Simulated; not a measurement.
## CaMg: equation of state with PBE

Crystal: CaMg.

```xyz
2
Lattice="0.0000 2.7124 2.7124 2.7124 0.0000 2.7124 2.7124 2.7124 0.0000" Properties=species:S:1:pos:R:3 pbc="T T T"
Ca    2.7124    2.7124    2.7124
Mg    0.0000    0.0000    0.0000
```

The cell was built by a generator and needn't be a form met in nature.

* Program: an electronic-structure code
* Task: equation of state
* Functional: PBE
* Potentials or basis: all-electron LAPW, scalar-relativistic
* Basis error allowed: 0.0005 eV/atom
* k mesh: 9 × 9 × 9
* Occupations: fermi-dirac, width 0.05 eV
* Spin: no spin polarisation

```json
{
  "Equilibrium volume": "outside the volumes run"
}
```

Energy against volume, from the lowest point:
| volume (Å³/atom) | energy (meV/atom) |
| --- | --- |
| 18.757 | 457.71 |
| 19.156 | 367.96 |
| 19.555 | 284.11 |
| 19.954 | 205.75 |
| 20.353 | 132.50 |
| 20.753 | 64.02 |
| 21.152 | 0.00 |

All runs of the series together: 32 s on 1 thread of Arm Neoverse V2 (shared host).
